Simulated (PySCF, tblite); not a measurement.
# C₅H₄F₂Se− (doublet): geometry, infrared bands and EPR parameters

What infrared bands and EPR parameters should C₅H₄F₂Se− (doublet) (`FC(F)[C-]1[CH]C=C[Se]1`) show?

The runs use tblite 0.8.0 and PySCF 2.14.0, with density-fitted response routines of our own; the level of theory stands in each step. All values are computed, except where a source is named. Atoms are numbered from 0 throughout.

### Step 1. The starting structure

12 atoms, charge -1, multiplicity 2; geometry from: force field or distance geometry start.

Bonds of the start (Å): F0–C1 1.41, C1–F2 1.38, C1–C3 1.53, C3–C4 1.46, C4–C5 1.43, C5–C6 1.33, C6–Se7 1.95, Se7–C3 1.95, C1–H8 1.09, C4–H9 1.13, C5–H10 1.11, C6–H11 1.09.

### Step 2. Relaxing the molecule with GFN2-xTB

What the job is given:

```
{"job": {"kind": "relax", "xc": "GFN2-xTB", "basis": "xTB"}, "charge": -1, "multiplicity": 2}
F      2.453900     0.169200     1.389500
C      1.982500     0.135500     0.065800
F      2.972500    -0.470300    -0.689900
C      0.645100    -0.597700    -0.006100
C     -0.386800     0.038500     0.815000
C     -1.720200     0.094500     0.312500
C     -1.851300    -0.033800    -1.008700
Se    -0.082400    -0.262000    -1.788300
H      1.816400     1.131100    -0.338400
H     -0.403100    -0.416700     1.846200
H     -2.632300     0.234900     0.937500
H     -2.793100    -0.023900    -1.561200
```

Run with:

```console
$ OMP_NUM_THREADS=1 python probes_run.py task.json out
```

The driver reads the jobs from task.json and runs them one after another.

**Question.** This job is followed by: GFN2-xTB harmonic vibrations, gas phase; UKS B3LYP, def2-TZVP-core on Se, pcH-1 on C F H, non-relativistic, mean-field spin-orbit, GIAO. Predict these results of the whole session: strongest single infrared mode (GFN2-xTB); zero-point energy (GFN2-xTB); g(iso) (B3LYP); ⟨S²⟩; largest a(iso) (averaged by class).

**Answer**, as computed:

| quantity | value |
| --- | --- |
| strongest single infrared mode (GFN2-xTB) | 660 cm⁻¹, 325 km/mol |
| zero-point energy (GFN2-xTB) | 44.5 kcal/mol |
| g(iso) (B3LYP) | 2.00771 |
| ⟨S²⟩ | 0.760 (exact 0.75) |
| largest a(iso) (averaged by class) | 19F on F0, F2, 155.6 MHz |

What this shows: Over 97 steps the energy fell by 1.080 eV; of the close pairs, C1–C3 changed most, 1.527 to 1.449 Å. All 30 modes are real, so the xTB geometry is a minimum. The strongest single mode, at 660 cm⁻¹, moves mainly C1. GFN2-xTB is a fitted tight-binding method: band positions and strengths are rough. Its intensities can rank the bands wrongly. The largest share of the spin, 0.42 e, sits on C6. The isotropic g lies 5.4 ppt above the free-electron value. The hyperfine terms hold no scalar relativity, which the heavier nuclei need. The records flag this anion as possibly unbound in the gas phase, so the basis may hold the extra electron.

Wall-clock times with 12 atoms in the input: PySCF, 3.7 min, on one thread of Arm Neoverse V2. The hosts were shared with other jobs.
